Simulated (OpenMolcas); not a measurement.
**Tb³⁺ among point charges: CASSCF levels and susceptibility**

How does a field of 8 point charges split the states of Tb³⁺, and what χT follows?

Program: OpenMolcas 26.06. Level of theory: state-averaged CASSCF, spin-orbit coupling by RASSI with atomic mean-field integrals. These are calculated values, not measurements, unless marked.

## Step 1: Starting point

```
Species                           : Tb³⁺ (terbium, Z = 65, 62 electrons)
Basis                             : ANO-RCC-VDZP [7s6p4d2f1g], 68 functions
Scalar Hamiltonian                : DKH2, point nucleus
Inactive shells                   : 1s 2s 2p 3s 3p 3d 4s 4p 4d 5s 5p
Active space                      : 8 electrons in 7 orbitals (4f)
Some configurations of this space : 4f⁸
Orbitals                          : optimised for the highest spin of each parity, averaged over all roots
```

Outer shells as boxes (Hund's rule):

4f8
```
4f [↑↓][↑ ][↑ ][↑ ][↑ ][↑ ][↑ ]
```

The ion sits among 8 point charges of -1 e arranged as a square antiprism (D4d), 3.16 Å from the ion, with a polar angle of 67.6° against the regular 57.3°.

Each step is its own input file, run in one work folder so that later steps find the files of earlier ones. Labels, J, g values, rates, χT and fits are worked out afterwards by a script from the matrices that RASSI stores.

## Step 2: Basis and integrals

File a.inp:

```
&GATEWAY
Coord
1

Tb 0.0 0.0 0.0
Basis=ANO-RCC-VDZP
Group=NoSym
NoMove
AngMom=0.0 0.0 0.0
AMFI
XField
8 Angstrom 0
2.699446 1.118147 1.203468 -1.000000
-1.118147 2.699446 1.203468 -1.000000
-2.699446 -1.118147 1.203468 -1.000000
1.118147 -2.699446 1.203468 -1.000000
2.699446 -1.118147 -1.203468 -1.000000
1.118147 2.699446 -1.203468 -1.000000
-2.699446 1.118147 -1.203468 -1.000000
-1.118147 -2.699446 -1.203468 -1.000000
&SEWARD
```

What it wrote:

```text
Basis set label: TB.ANO-RCC...7S6P4D2F1G.

      Electronic valence basis set:
      ------------------
      Associated Effective Charge  65.000000 au
      Associated Actual Charge     65.000000 au
      Nuclear Model: Point charge

      Shell  nPrim  nBasis  Cartesian Spherical Contaminant
         s      25       7        X
         p      22       6        X
         d      15       4                 X
         f      11       2                 X
         g       4       1                 X
                  Relativistic Douglas-Kroll-Hess integrals:
                    - DKH order of Hamiltonian: 2
                    - DKH order of Properties : 0
                  Atomic mean-field integrals
```

## Step 3: Reference wave functions, septets, 7 roots

File a.inp:

```
&RASSCF
FileOrb=start.orb
Symmetry=1
Spin=7
nActEl=8 0 0
Inactive=27
Ras2=7
CIRoot=7 7 1
SDav=7
CIMx=300
Iter=120 100
PrWF=0.3
OrbListing=Nothing
MaxOrb=0
>>> COPY $Project.JobIph JOB001
```

start.orb holds the contracted functions of the basis, ordered by shell, or the orbitals of the step before.

What it wrote, shortened:

```text
[...]
      Number of active orbitals                  7
[...]
      Spin quantum number                      3.0
[...]
      Active orbitals                            7
[...]
      Number of CSFs                             7
      Number of root(s) required                 7
[...]
      Convergence after  9 iterations
[...]
      Natural orbitals and occupation numbers for root  1
      sym 1:   1.000000   1.000000   2.000000   1.000000   1.000000   1.000000   1.000000
      Natural orbitals and occupation numbers for root  2
      sym 1:   1.000000   1.000000   1.000000   1.000000   2.000000   1.000000   1.000000
      Natural orbitals and occupation numbers for root  3
      sym 1:   1.000000   1.000000   2.000000   1.000000   1.000000   1.000000   1.000000
::    RASSCF root number  1 Total energy: -11701.40239484
::    RASSCF root number  2 Total energy: -11701.40195361
::    RASSCF root number  3 Total energy: -11701.40195361
::    RASSCF root number  4 Total energy: -11701.40054570
::    RASSCF root number  5 Total energy: -11701.40054570
::    RASSCF root number  6 Total energy: -11701.39835015
::    RASSCF root number  7 Total energy: -11701.39835015
```

## Step 4: Reference wave functions, quintets, 140 roots

File a.inp:

```
&RASSCF
FileOrb=start.orb
Symmetry=1
Spin=5
nActEl=8 0 0
Inactive=27
Ras2=7
CIRoot=140 140 1
SDav=140
CIMx=300
Iter=120 100
PrWF=0.3
OrbListing=Nothing
MaxOrb=0
CIOnly
>>> COPY $Project.JobIph JOB002
```

What it wrote, shortened:

```text
[...]
      Number of active orbitals                  7
[...]
      Spin quantum number                      2.0
[...]
      Active orbitals                            7
[...]
      Number of CSFs                           140
      Number of root(s) required               140
[...]
      Natural orbitals and occupation numbers for root  1
      sym 1:   1.045786   1.179286   1.176081   1.197694   1.176081   1.179286   1.045786
      Natural orbitals and occupation numbers for root  2
      sym 1:   1.074683   1.092707   1.238747   1.112952   1.180318   1.209511   1.091082
      Natural orbitals and occupation numbers for root  3
      sym 1:   1.074683   1.112952   1.209511   1.238747   1.180318   1.092707   1.091082
::    RASSCF root number  1 Total energy: -11701.28500207
::    RASSCF root number  2 Total energy: -11701.28464451
::    RASSCF root number  3 Total energy: -11701.28464451
[...]
::    RASSCF root number 27 Total energy: -11701.26170079
::    RASSCF root number 28 Total energy: -11701.26117582
::    RASSCF root number 29 Total energy: -11701.26117582
::    RASSCF root number 30 Total energy: -11701.26040395
```

CIOnly: the orbitals of an earlier block are kept, and only the CI is solved.

## Step 5: Reference wave functions, triplets, 162 roots

File a.inp:

```
&RASSCF
FileOrb=start.orb
Symmetry=1
Spin=3
nActEl=8 0 0
Inactive=27
Ras2=7
CIRoot=162 162 1
SDav=588
CIMx=300
Iter=120 100
PrWF=0.3
OrbListing=Nothing
MaxOrb=0
CIOnly
>>> COPY $Project.JobIph JOB003
```

What it wrote, shortened:

```text
[...]
      Number of active orbitals                  7
[...]
      Spin quantum number                      1.0
[...]
      Active orbitals                            7
[...]
      Number of CSFs                           588
      Number of root(s) required               162
[...]
      Natural orbitals and occupation numbers for root  1
      sym 1:   1.124519   1.141122   1.160776   1.153971   1.153971   1.141122   1.124519
      Natural orbitals and occupation numbers for root  2
      sym 1:   1.134406   1.142332   1.154248   1.140749   1.145550   1.148201   1.134513
      Natural orbitals and occupation numbers for root  3
      sym 1:   1.134513   1.142332   1.145550   1.148201   1.154248   1.140749   1.134406
::    RASSCF root number  1 Total energy: -11701.18613850
::    RASSCF root number  2 Total energy: -11701.18599593
::    RASSCF root number  3 Total energy: -11701.18599593
[...]
::    RASSCF root number 27 Total energy: -11701.17587371
::    RASSCF root number 28 Total energy: -11701.17587371
::    RASSCF root number 29 Total energy: -11701.17579378
::    RASSCF root number 30 Total energy: -11701.17579378
```

CIOnly: the orbitals of an earlier block are kept, and only the CI is solved.

## Step 6: State interaction with spin-orbit coupling

File a.inp:

```
&RASSI
NrOfJobIphs=2 7 62
1 2 3 4 5 6 7
1 2 3 4 5 6 7 8 9 10 11 12 13 14 15 16 17 18 19 20 21 22 23 24 25 26 27
28 29 30 31 32 33 34 35 36 37 38 39 40 41 42 43 44 45 46 47 48 49 50 51
52 53 54 55 56 57 58 59 60 61 62
IphNames
JOB001
JOB002
EJob
SpinOrbit
DIPRint=1.0
SOCoupling=1000.0
Subsets=2
Property=9
'ANGMOM' 1 'ANGMOM' 2 'ANGMOM' 3 'MLTPL  1' 1 'MLTPL  1' 2 'MLTPL  1' 3
'AMFI' 1 'AMFI' 2 'AMFI' 3
SOProperty=3
'ANGMOM' 1 'ANGMOM' 2 'ANGMOM' 3
```

What it wrote, shortened:

```text
SPIN-FREE ENERGIES:
  (Shifted by EMIN (a.u.) =     -11701.4023948364)
 SF State       Relative EMIN(au)   Rel lowest level(eV)    D:o, cm**(-1)      L_eff
     1             0.0000000000        0.0000000000              0.0000         3.0
     2             0.0004412256        0.0120063603             96.8378         3.0
     3             0.0004412256        0.0120063603             96.8378         3.0
     4             0.0018491321        0.0503174488            405.8376         3.0
     5             0.0018491321        0.0503174488            405.8376         3.0
     6             0.0040446823        0.1100614114            887.7051         3.0
     7             0.0040446823        0.1100614114            887.7051         3.0
     8             0.1173927660        3.1944198994          25764.7341         2.0
     9             0.1177503282        3.2041496620          25843.2099         2.0
    10             0.1177503282        3.2041496620          25843.2099         2.0
[...]
Eigenvalues of complex Hamiltonian:
   -----------------------------------
  (Shifted by EMIN (a.u.) =     -11701.4023948364)
 SO State       Relative EMIN(au)   Rel lowest level(eV)    D:o, cm**(-1)     J-value
     1            -0.0166466783        0.0000000000              0.0000         6.0
     2            -0.0165572275        0.0024340784             19.6322         5.9
     3            -0.0165572275        0.0024340783             19.6322         5.9
     4            -0.0162846802        0.0098504682             79.4494         5.7
     5            -0.0162846802        0.0098504685             79.4494         5.7
     6            -0.0158159042        0.0226065126            182.3338         5.3
     7            -0.0158159042        0.0226065126            182.3338         5.3
     8            -0.0151274341        0.0413407388            333.4355         4.6
     9            -0.0151274341        0.0413407388            333.4355         4.6
    10            -0.0141853354        0.0669765501            540.2023         3.6
    11            -0.0141853354        0.0669765501            540.2023         3.6
[...]
```

Time for these steps: 81 s (1 thread, shared host).

States without spin-orbit coupling:

```csv
state,degeneracy,E (cm-1),free-ion L (%)
septet,1,0,F (100)
septet,2,97,F (100)
septet,2,406,F (100)
septet,2,888,F (100)
quintet,1,25765,D (100)
quintet,2,25843,D (100)
quintet,2,26084,D (100)
quintet,1,29579,L (100)
quintet,2,29580,L (100)
quintet,2,29582,L (100)
quintet,2,29585,L (100)
quintet,2,29590,L (100)
quintet,2,29598,L (100)
quintet,2,29612,L (100)
quintet,2,29635,L (100)
quintet,2,29673,L (100)
quintet,1,30787,G (100)
quintet,2,30811,G (100)
quintet,2,30879,G (100)
quintet,2,30994,G (100)
quintet,2,31163,G (100)
quintet,1,35666,H (100)
quintet,2,35670,H (100)
quintet,2,35680,H (100)
```

With spin-orbit coupling:

```tsv
E (cm-1)	Degeneracy	2S+1	J	abs mJ (%)	g
0.0	1	7	6.00	0 (100)	
19.6	2	7	6.00	1 (100)	0.00 0.00 3.13
79.4	2	7	5.99	2 (100)	0.00 0.00 6.24
182.3	2	7	5.99	3 (100)	0.00 0.00 9.31
333.4	2	7	5.99	4 (100)	0.00 0.00 12.31
540.2	2	7	5.99	5 (100)	0.00 0.00 15.19
809.2	2	7	6.00	6 (100)	0.00 0.00 17.95
2142	1	7	4.99	0 (100)	
2155	2	7	4.99	1 (100)	0.00 0.00 3.21
2194	2	7	4.98	2 (100)	0.00 0.00 6.36
2265	2	7	4.98	3 (100)	0.00 0.00 9.41
2383	2	7	4.98	4 (100)	0.00 0.00 12.25
2595	2	7	5.02	5 (100)	0.00 0.00 14.73
3641	1	7	3.98	0 (100)	
3642	2	7	3.98	1 (100)	0.00 0.00 3.22
3649	2	7	3.98	2 (100)	0.00 0.00 6.37
3681	2	7	3.97	3 (100)	0.00 0.00 9.28
3811	2	7	4.05	4 (100)	0.00 0.00 11.36
4759	2	7	2.95	2 (100)	0.00 0.00 6.62
4790	2	7	3.10	3 (100)	0.00 0.00 7.92
4809	2	7	2.97	1 (100)	0.00 0.00 3.18
4829	1	7	2.97	0 (100)	
5576	2	7	2.16	2 (100)	0.00 0.00 4.35
5676	1	7	1.85	0 (100)
```

The table of states holds 24 of 38 computed; the rest, higher up, is left out. Principal g values are given for doublets only; a zero marks a field direction without first-order Zeeman splitting.

Powder χT (cm³ K/mol): 1.67 at 2 K, 4.15 at 5 K, 7.21 at 10 K, 9.42 at 20 K, 10.81 at 50 K, 11.33 at 100 K, 11.50 at 150 K, 11.59 at 200 K, 11.65 at 250 K, 11.68 at 300 K.

Stevens parameters of the J = 6 multiplet, 809 cm⁻¹ wide (cm⁻¹): B20 = 7.476e+00, B40 = 2.318e-03, B60 = -8.457e-07.

## Step 7: What came out

| quantity | value |
| --- | --- |
| method | CASSCF |
| spin-free ground state | septet, 1-fold in its orbital part |
| first state of the same spin within the active space | septet at 96.8 cm⁻¹ |
| lowest level | 1-fold |
| next level | 19.6 cm⁻¹ |
| χT at 300 K | 11.68 cm³ K/mol |
| effective moment at 300 K | 9.67 μB |

In words: The spin-free ground state (septet) comes to 100 % from free-ion F terms and keeps the highest spin of the shell. The quintets, triplets rest on orbitals optimised for another spin in at least one step, which raises them against the optimised states. Not all states of the active space went into the spin-orbit step. High states of lower spin are left out of the spin-orbit mixing, and CASSCF puts spin-flip levels too high. Point charges carry no covalency, so the field is a model and not that of real ligands.

Cost: the OpenMolcas run behind this took 81 s of wall time on one thread (processor not recorded).
